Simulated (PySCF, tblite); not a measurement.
**C₃H₁₁BGe₃: geometry, infrared bands and NMR shifts**

Aim: predict the infrared bands and NMR shifts of C₃H₁₁BGe₃ (`C#C[BH][Ge@@H]([GeH3])[CH2][GeH3]`).

The runs use tblite 0.8.0 and PySCF 2.14.0, with density-fitted response routines of our own; the level of theory stands in each step. All values are computed, except where a source is named. Atoms count from 0, in the outputs and in this text.

## (1) The starting structure

18 atoms, charge 0, multiplicity 1; geometry from: force field or distance geometry start.

Bonds of the start (Å): C0–C1 1.21, C1–B2 1.55, B2–Ge3 2.00, Ge3–Ge4 2.42, Ge3–C5 1.93, C5–Ge6 1.92, C0–H7 1.07, B2–H8 1.17, Ge3–H9 1.54, Ge4–H10 1.56, Ge4–H11 1.54, Ge4–H12 1.55, C5–H13 1.13, C5–H14 1.11, Ge6–H15 1.57, Ge6–H16 1.55, Ge6–H17 1.54.

## (2) Relaxing the molecule with GFN2-xTB

What the job is given:

```
{"job": {"kind": "relax", "xc": "GFN2-xTB", "basis": "xTB"}, "charge": 0, "multiplicity": 1}
C     -0.248900     4.032700    -0.322600
C     -0.471200     2.856600    -0.125700
B     -0.699000     1.349700     0.132000
Ge     0.399900     0.017900    -0.869800
Ge     2.648800    -0.076200     0.010400
C     -0.286800    -1.782100    -0.832700
Ge    -2.038800    -1.950400    -0.066200
H     -0.069000     5.077900    -0.485400
H     -1.553200     1.031500     0.858100
H      0.514600     0.487800    -2.329900
H      3.511900    -0.719900    -1.115300
H      2.627000    -0.965800     1.268100
H      3.102000     1.377400     0.323300
H     -0.342000    -2.120800    -1.906300
H      0.401400    -2.430200    -0.248900
H     -2.386200    -3.483800    -0.071900
H     -2.001300    -1.466000     1.406400
H     -3.117900    -1.229900    -0.899900
```

Started as:

```
$ OMP_NUM_THREADS=1 python probes_run.py task.json out
```

One launch serves the whole session: the jobs run in the order shown.

What it wrote:

```text
step      E/eV     max force
  0    -514.71472    1.627
  1    -514.86930    1.325
  2    -514.91143    4.309
  3    -515.01921    1.062
  4    -515.05452    0.582
  5    -515.09592    0.480
  6    -515.11500    0.551
  7    -515.13268    0.361
  8    -515.14340    0.267
  9    -515.15280    0.343
 10    -515.16133    0.252
 11    -515.16647    0.195
 12    -515.16883    0.135
 13    -515.17013    0.103
 14    -515.17121    0.091
 15    -515.17226    0.080
 16    -515.17313    0.073
 17    -515.17374    0.063
 18    -515.17418    0.060
 19    -515.17457    0.061
 20    -515.17499    0.064
 21    -515.17542    0.055
 22    -515.17578    0.052
 23    -515.17605    0.050
 24    -515.17629    0.041
 25    -515.17650    0.033
 26    -515.17669    0.035
 27    -515.17686    0.043
 28    -515.17702    0.041
 29    -515.17720    0.036
 30    -515.17740    0.033
 31    -515.17760    0.041
 32    -515.17781    0.053
 33    -515.17805    0.052
 34    -515.17834    0.039
 35    -515.17863    0.036
 36    -515.17884    0.035
 37    -515.17896    0.034
 38    -515.17908    0.030
 39    -515.17924    0.033
 40    -515.17945    0.036
 41    -515.17965    0.035
 42    -515.17978    0.028
 43    -515.17988    0.025
 44    -515.17998    0.030
 45    -515.18011    0.036
 46    -515.18024    0.035
 47    -515.18034    0.027
 48    -515.18042    0.022
 49    -515.18051    0.026
 50    -515.18060    0.026
 51    -515.18067    0.023
 52    -515.18073    0.021
 53    -515.18080    0.023
 54    -515.18091    0.034
 55    -515.18107    0.037
 56    -515.18123    0.030
 57    -515.18136    0.028
 58    -515.18146    0.029
 59    -515.18158    0.029
 60    -515.18174    0.034
 61    -515.18190    0.029
 62    -515.18202    0.024
 63    -515.18213    0.029
 64    -515.18225    0.035
 65    -515.18242    0.045
 66    -515.18257    0.035
 67    -515.18265    0.016
 68    -515.18269    0.013
 69    -515.18272    0.015
 70    -515.18277    0.026
 71    -515.18285    0.038
 72    -515.18296    0.039
 73    -515.18304    0.022
 74    -515.18308    0.013
 75    -515.18311    0.013
 76    -515.18315    0.022
 77    -515.18320    0.027
 78    -515.18325    0.021
 79    -515.18329    0.016
 80    -515.18331    0.015
 81    -515.18334    0.016
 82    -515.18339    0.021
 83    -515.18347    0.021
 84    -515.18355    0.020
 85    -515.18362    0.019
 86    -515.18368    0.022
 87    -515.18377    0.029
 88    -515.18391    0.036
 89    -515.18410    0.031
 90    -515.18434    0.034
 91    -515.18458    0.033
 92    -515.18485    0.042
 93    -515.18517    0.051
 94    -515.18549    0.043
 95    -515.18581    0.039
 96    -515.18619    0.047
 97    -515.18605    0.090
 98    -515.18729    0.081
 99    -515.18787    0.062
100    -515.18902    0.064
101    -515.18931    0.038
102    -515.18956    0.039
103    -515.18995    0.034
104    -515.19061    0.047
105    -515.19080    0.085
106    -515.19130    0.057
107    -515.19183    0.055
108    -515.19256    0.052
109    -515.19307    0.043
110    -515.19358    0.039
111    -515.19396    0.051
112    -515.19427    0.046
113    -515.19420    0.123
114    -515.19527    0.062
115    -515.19588    0.037
116    -515.19683    0.045
117    -515.19742    0.064
118    -515.19786    0.040
119    -515.19829    0.048
120    -515.19893    0.055
121    -515.19993    0.095
122    -515.20129    0.133
123    -515.20246    0.135
124    -515.20404    0.086
125    -515.20500    0.070
126    -515.20647    0.115
127    -515.20778    0.121
128    -515.20981    0.084
129    -515.21139    0.087
130    -515.21274    0.087
131    -515.21373    0.079
132    -515.21442    0.214
133    -515.21599    0.114
134    -515.21744    0.072
135    -515.21918    0.115
136    -515.22126    0.122
137    -515.22359    0.084
138    -515.22502    0.078
139    -515.22607    0.073
140    -515.22718    0.074
141    -515.22844    0.068
142    -515.22973    0.091
143    -515.23093    0.086
144    -515.23191    0.074
145    -515.23257    0.051
146    -515.23314    0.051
147    -515.23362    0.042
148    -515.23403    0.042
149    -515.23436    0.035
150    -515.23466    0.041
151    -515.23491    0.034
152    -515.23511    0.033
153    -515.23525    0.028
154    -515.23535    0.020
155    -515.23543    0.023
156    -515.23550    0.019
157    -515.23556    0.018
158    -515.23561    0.016
159    -515.23566    0.019
160    -515.23572    0.020
161    -515.23579    0.020
162    -515.23587    0.024
163    -515.23594    0.019
164    -515.23601    0.020
165    -515.23609    0.018
166    -515.23617    0.020
167    -515.23625    0.022
168    -515.23633    0.020
169    -515.23640    0.023
170    -515.23647    0.019
171    -515.23655    0.027
172    -515.23665    0.028
173    -515.23675    0.029
174    -515.23685    0.026
175    -515.23693    0.019
176    -515.23701    0.022
177    -515.23710    0.031
178    -515.23724    0.042
179    -515.23738    0.040
180    -515.23749    0.026
181    -515.23759    0.025
182    -515.23766    0.020
183    -515.23771    0.016
184    -515.23774    0.014
185    -515.23777    0.015
186    -515.23781    0.013
187    -515.23785    0.013
188    -515.23789    0.009
```

Step by step: (not every step is listed)

```tsv
step	energy from step 0 (eV)	largest force (eV/Å)
0	0.0000	1.6273
1	-0.1546	1.3252
2	-0.1967	4.3092
3	-0.3045	1.0620
4	-0.3398	0.5824
5	-0.3812	0.4803
6	-0.4003	0.5507
7	-0.4180	0.3606
8	-0.4287	0.2672
25	-0.4618	0.0334
42	-0.4651	0.0285
59	-0.4669	0.0293
76	-0.4684	0.0222
93	-0.4704	0.0514
110	-0.4789	0.0385
127	-0.4931	0.1211
144	-0.5172	0.0737
161	-0.5211	0.0204
178	-0.5225	0.0417
183	-0.5230	0.0160
184	-0.5230	0.0140
185	-0.5230	0.0151
186	-0.5231	0.0134
187	-0.5231	0.0127
188	-0.5232	0.0091
```

Close pairs (by a distance rule), those that changed most:

```tsv
bond	before (Å)	after (Å)	change (Å)
Ge6–H15	1.572	1.501	-0.072
Ge3–C5	1.927	1.998	+0.071
C1–B2	1.546	1.487	-0.059
Ge6–H16	1.551	1.496	-0.054
Ge4–H10	1.558	1.505	-0.053
Ge4–H12	1.554	1.504	-0.051
Ge6–H17	1.542	1.497	-0.045
C5–H13	1.127	1.090	-0.037
```

The next job starts from the end point, and lists it.

## (3) Vibrational analysis with GFN2-xTB

What the job is given:

```
{"job": {"kind": "ir", "xc": "GFN2-xTB", "basis": "xTB"}, "charge": 0, "multiplicity": 1}
C     -0.551234     4.199208    -0.862426
C     -0.631586     3.060442    -0.464412
B     -0.715275     1.645900    -0.014281
Ge     0.431078     0.241820    -0.886737
Ge     2.338633    -0.412688     0.421692
C     -0.538137    -1.444962    -1.341388
Ge    -1.521816    -2.176217     0.183142
H     -0.491675     5.193389    -1.201679
H     -1.431706     1.362675     0.868010
H      1.051537     0.671677    -2.217492
H      3.209929    -1.447017    -0.237675
H      2.024172    -1.010535     1.766037
H      3.282634     0.713206     0.741682
H     -1.235073    -1.249543    -2.157023
H      0.177903    -2.185169    -1.699038
H     -2.128495    -3.508971    -0.145025
H     -0.635041    -2.369692     1.372913
H     -2.644605    -1.277208     0.597284
```

What it wrote:

```text
mode    cm-1     km/mol
  1     -24.7      0.08
  2      12.9      0.13
  3      35.0      0.17
  4      55.3      0.24
  5      82.3      0.80
  6      97.6      1.72
  7     111.5      0.74
  8     136.6      0.37
  9     162.3      3.95
 10     243.9      2.04
 11     258.9      1.06
 12     331.8      0.94
 13     363.1     29.46
 14     381.3     19.47
 15     438.9      6.13
 16     450.5     20.34
 17     522.3      4.24
 18     558.2     32.14
 19     596.7      7.58
 20     622.5    150.63
 21     633.3    255.19
 22     660.1    163.69
 23     684.6    229.37
 24     702.6      3.57
 25     711.3    157.16
 26     781.4    377.33
 27     799.5    570.07
 28     860.8    112.16
 29     863.6    169.44
 30     871.3    139.15
 31     874.2    127.57
 32     919.1     15.11
 33     981.2     10.01
 34    1066.5     26.84
 35    1075.5     32.67
 36    1420.0      1.00
 37    1803.0    501.60
 38    1891.4    221.17
 39    1957.3    162.35
 40    1990.8    547.21
 41    1996.6    594.49
 42    2042.1    521.77
 43    2058.1    414.84
 44    2168.1     41.21
 45    2623.3     98.79
 46    2947.1     35.95
 47    2954.3     21.13
 48    3359.6      0.54
```

Which atoms move in the most intense modes:

```tsv
cm⁻¹	km/mol	atoms
633	255.2	C5 47 %, H9 12 %
781	377.3	H16 23 %, H15 22 %, H17 21 %
800	570.1	H10 22 %, H12 21 %, H11 20 %, H17 10 %
1803	501.6	H9 97 %
1991	547.2	H10 48 %, H11 48 %
1997	594.5	H12 68 %, H11 16 %, H10 13 %
2042	521.8	H15 49 %, H17 29 %, H16 19 %
2058	414.8	H16 54 %, H17 43 %
```

## (4) NMR shieldings: PBE0/pcSseg-1

Same as in step 3 but for these lines:

```diff
@@ -1,2 +1,2 @@
-{"job": {"kind": "ir", "xc": "GFN2-xTB", "basis": "xTB"}, "charge": 0, "multiplicity": 1}
+{"job": {"kind": "nmr", "xc": "PBE0", "basis": "pcSseg-1"}, "charge": 0, "multiplicity": 1}
 C     -0.551234     4.199208    -0.862426
```

With the program's defaults for keys left out, this is: GIAO PBE0/pcSseg-1 NMR shielding, non-relativistic, gas phase.

What it wrote:

```text
coarse grid: 70160 points
cycle   1  E = -6374.9155716159  dE = -1.530e+00  |g| = 1.469e+00  |ddm| = 4.177e+00
cycle   2  E = -6374.8471544657  dE =  6.842e-02  |g| = 1.467e+00  |ddm| = 1.459e+00
cycle   3  E = -6375.0481239168  dE = -2.010e-01  |g| = 2.184e-01  |ddm| = 9.637e-01
cycle   4  E = -6375.0534915120  dE = -5.368e-03  |g| = 1.482e-01  |ddm| = 2.376e-01
cycle   5  E = -6375.0588622001  dE = -5.371e-03  |g| = 2.707e-02  |ddm| = 1.132e-01
cycle   6  E = -6375.0590723933  dE = -2.102e-04  |g| = 5.658e-03  |ddm| = 2.814e-02
cycle   7  E = -6375.0590797490  dE = -7.356e-06  |g| = 1.511e-03  |ddm| = 6.971e-03
final grid: 143040 points
cycle   8  E = -6375.0590379413  dE =  1.905e-07  |g| = 1.909e-03  |ddm| = 5.108e-03
cycle   9  E = -6375.0590369606  dE =  9.806e-07  |g| = 2.800e-03  |ddm| = 5.121e-03
cycle  10  E = -6375.0590389257  dE = -1.965e-06  |g| = 5.599e-04  |ddm| = 2.815e-03
cycle  11  E = -6375.0590390072  dE = -8.146e-08  |g| = 1.141e-04  |ddm| = 4.593e-04
cycle  12  E = -6375.0590390104  dE = -3.167e-09  |g| = 1.567e-05  |ddm| = 1.038e-04
cycle  13  E = -6375.0590390104  dE = -6.912e-11  |g| = 5.210e-06  |ddm| = 1.773e-05
converged SCF energy = -6375.0590390104

GIAO shielding tensors (ppm)
atom      isotropic    diamagn.    paramagn.     s11        s22        s33       span
  0 C       10.476     260.734    -250.258    -10.709     15.216     26.921     37.630
  1 C       85.466     254.568    -169.101    -22.510    -20.048    298.957    321.466
  2 B        5.792     194.061    -188.269   -125.139      1.883    140.632    265.771
  3 Ge    1550.776    2757.724   -1206.949   1468.902   1537.241   1646.185    177.283
  4 Ge    1674.600    2755.081   -1080.482   1634.270   1655.103   1734.426    100.156
  5 C      196.050     254.271     -58.221    188.584    199.559    200.005     11.421
  6 Ge    1563.798    2755.353   -1191.555   1497.509   1508.253   1685.631    188.123
  7 H       23.963      32.859      -8.896     21.627     24.423     25.839      4.211
  8 H       22.444      28.718      -6.274     12.798     24.751     29.783     16.985
  9 H       27.242      30.726      -3.483     20.920     22.073     38.734     17.815
 10 H       28.435      29.200      -0.766     21.656     22.949     40.698     19.042
 11 H       28.289      29.125      -0.836     20.735     24.167     39.964     19.228
 12 H       28.538      28.933      -0.395     21.199     22.963     41.452     20.253
 13 H       31.279      30.771       0.508     24.274     29.016     40.547     16.272
 14 H       31.474      31.257       0.217     25.270     29.538     39.614     14.344
 15 H       27.890      28.324      -0.434     20.803     22.033     40.834     20.031
 16 H       27.881      29.598      -1.717     19.954     25.402     38.287     18.333
 17 H       27.914      29.174      -1.260     20.759     23.281     39.703     18.944
```

It took 2 min on 1 thread of Arm Neoverse V2, shared host; peak memory 1.3 GiB.

Shifts follow as δ = σ(reference) − σ, with reference shieldings (ppm) from runs at the same level and on the same kind of geometry: ¹H TMS 31.72, ¹³C TMS 186.9, ¹¹B BF3·OEt2 100.1, ⁷³Ge GeMe4 1331. The references are single molecules in the gas phase. Atoms listed in one row are averaged.

```tsv
atoms	environment	σ (ppm)	δ (ppm)
C0	terminal alkyne carbon	10.5	176.4
C1	alkyne carbon	85.5	101.5
C5	sp3 CH2 bonded to 2 Ge	196.0	-9.1
H8	hydrogen on a boron bonded to C, Ge	22.44	9.27
H7	hydrogen on a terminal alkyne carbon	23.96	7.75
H9	hydrogen on a germanium bonded to C, B, Ge	27.24	4.47
H15, H16, H17	hydrogen on a germanium bonded to C	27.89	3.82
H10, H11, H12	hydrogen on a germanium bonded to Ge	28.42	3.30
H13	hydrogen on an sp3 CH2 bonded to 2 Ge	31.28	0.44
H14	hydrogen on an sp3 CH2 bonded to 2 Ge	31.47	0.24
B2	boron bonded to C, Ge, H	5.8	94.3
Ge3	germanium bonded to C, B, Ge, H	1551	-220
Ge6	germanium bonded to C, 3 H	1564	-233
Ge4	germanium bonded to Ge, 3 H	1675	-344
```

Charges from the same density, by scheme (e):

```tsv
atoms	Mulliken	IAO	Hirshfeld	ESP fit
C0	-0.22	-0.15	-0.05	-0.22
C1	-0.07	-0.11	-0.11	-0.31
B2	0.31	-0.10	0.09	0.50
Ge3	-0.05	0.40	0.21	0.07
Ge4	0.05	0.20	0.19	0.07
C5	-0.72	-0.72	-0.23	-0.36
Ge6	0.24	0.48	0.29	0.29
```

Mayer bond orders: C0–C1 2.42, C1–B2 1.14, B2–Ge3 0.90, Ge3–Ge4 0.91, Ge3–C5 0.94, C5–Ge6 0.93.

The fields below are evaluated on a grid from the run's orbitals.

Frontier orbitals at PBE0/pcSseg-1, with the share of their density that lies nearest to each atom:

```tsv
orbital	energy (eV)	lies on
HOMO	-7.66	C0 25 %; Ge3 16 %; B2 15 %
LUMO	-2.90	B2 46 %; C0 20 %; H8 9 %
```

ELF in a plane through or near 6 of the atoms.

Ten even steps from '0' (0.00) to '9' (1.00):
```
0000000000000000000000000000
0000000000000000000000000000
0000000000046200000000000000
0000000000599822420000000000
0000000000899935640000000000
0000000000389262420000000000
0000000000014253310000000000
0000000000015623200000000000
0000002320035563000000000000
0000125665376231012100000000
0005984847649521333310000000
0008991634627411233354100000
0002766877512002265699700000
0000024543100005722999700000
0000001110000007962799300000
0000000000000004520020000000
0000000000000000000000000000
0000000000000000000000000000
0000000000000000000000000000
0000000000000000000000000000
```
The map spans 15.6 Å across and 11.9 Å up, centred on the molecule. Atoms in the plane (x, y in Å): C0 (-4.2, -0.8), C1 (-3.0, -0.8), B2 (-1.6, -0.7), Ge4 (0.4, 2.4), Ge6 (2.3, -1.3), H15 (3.6, -1.9).

log10 of the density (e/Å³) in the same plane.

Values, 10 rows by 14 columns:
```
-4.0 -4.0 -4.0 -4.0 -4.0 -4.0 -3.9 -3.9 -4.0 -4.0 -4.0 -4.0 -4.0 -4.0
-4.0 -4.0 -4.0 -4.0 -4.0 -2.7 -1.8 -2.0 -2.2 -3.1 -4.0 -4.0 -4.0 -4.0
-4.0 -4.0 -4.0 -4.0 -3.7 -1.8 -0.1 -0.5 -0.8 -2.2 -3.8 -4.0 -4.0 -4.0
-4.0 -4.0 -4.0 -4.0 -3.4 -2.1 -0.7  1.8 -0.7 -2.1 -3.6 -4.0 -4.0 -4.0
-4.0 -4.0 -2.6 -1.7 -1.6 -1.5 -0.6 -0.5 -1.4 -1.9 -2.6 -3.8 -4.0 -4.0
-4.0 -2.9 -0.9 -0.1  0.1 -0.1 -0.2 -0.8 -0.8 -0.6 -1.6 -2.7 -4.0 -4.0
-4.0 -3.0 -1.2 -0.4 -0.3 -0.7 -1.0 -1.6 -0.3  1.2 -0.2 -1.9 -3.8 -4.0
-4.0 -4.0 -2.9 -2.1 -2.0 -2.4 -2.6 -2.0 -0.9 -1.0 -1.0 -2.3 -4.0 -4.0
-4.0 -4.0 -4.0 -4.0 -4.0 -4.0 -4.0 -3.3 -2.6 -2.7 -3.0 -3.8 -4.0 -4.0
-4.0 -4.0 -4.0 -4.0 -4.0 -4.0 -4.0 -4.0 -4.0 -4.0 -4.0 -4.0 -4.0 -4.0
```
The map spans 15.6 Å across and 11.9 Å up, centred on the molecule. Atoms in the plane (x, y in Å): C0 (-4.2, -0.8), C1 (-3.0, -0.8), B2 (-1.6, -0.7), Ge4 (0.4, 2.4), Ge6 (2.3, -1.3), H15 (3.6, -1.9).

On the surface of density 0.002 e/bohr³ the electrostatic potential runs from -0.49 V near C1 to 1.62 V near H7.

## (5) What came out

```
                                                              quantity                                         value
                             strongest single infrared mode (GFN2-xTB)                         1997 cm⁻¹, 594 km/mol
                                          zero-point energy (GFN2-xTB)                                 67.4 kcal/mol
                                ¹³C shifts against TMS (PBE0/pcSseg-1)                        176.4, 101.5, -9.1 ppm
¹H shifts against TMS (PBE0/pcSseg-1, means over atoms taken as alike)  9.27, 7.75, 4.47, 3.82, 3.30, 0.44, 0.24 ppm
                           ¹¹B shifts against BF3·OEt2 (PBE0/pcSseg-1)                                      94.3 ppm
                             ⁷³Ge shifts against GeMe4 (PBE0/pcSseg-1)                          -220, -233, -344 ppm
                                 surface potential, least and greatest                            -0.49 V and 1.62 V
```

In words: Relaxing lowered the energy by 0.523 eV in 188 steps; the close pair that moved most is Ge6–H15, from 1.572 to 1.501 Å. The lowest mode is imaginary (25i cm⁻¹), so the xTB geometry is not a minimum. The strongest single mode, at 1997 cm⁻¹, moves mainly H12. GFN2-xTB is a fitted tight-binding method: band positions and strengths are rough. Its intensities can rank the bands wrongly. At PBE0/pcSseg-1: The widest tensor belongs to C1: span 321 ppm, with a paramagnetic part of -169 ppm. By nearest atom (PBE0/pcSseg-1), the HOMO sits on C0 25 %; Ge3 16 % and the LUMO on B2 46 %; C0 20 %. Spin-orbit coupling is left out, which matters for shieldings and couplings at and beside the heavy atoms.
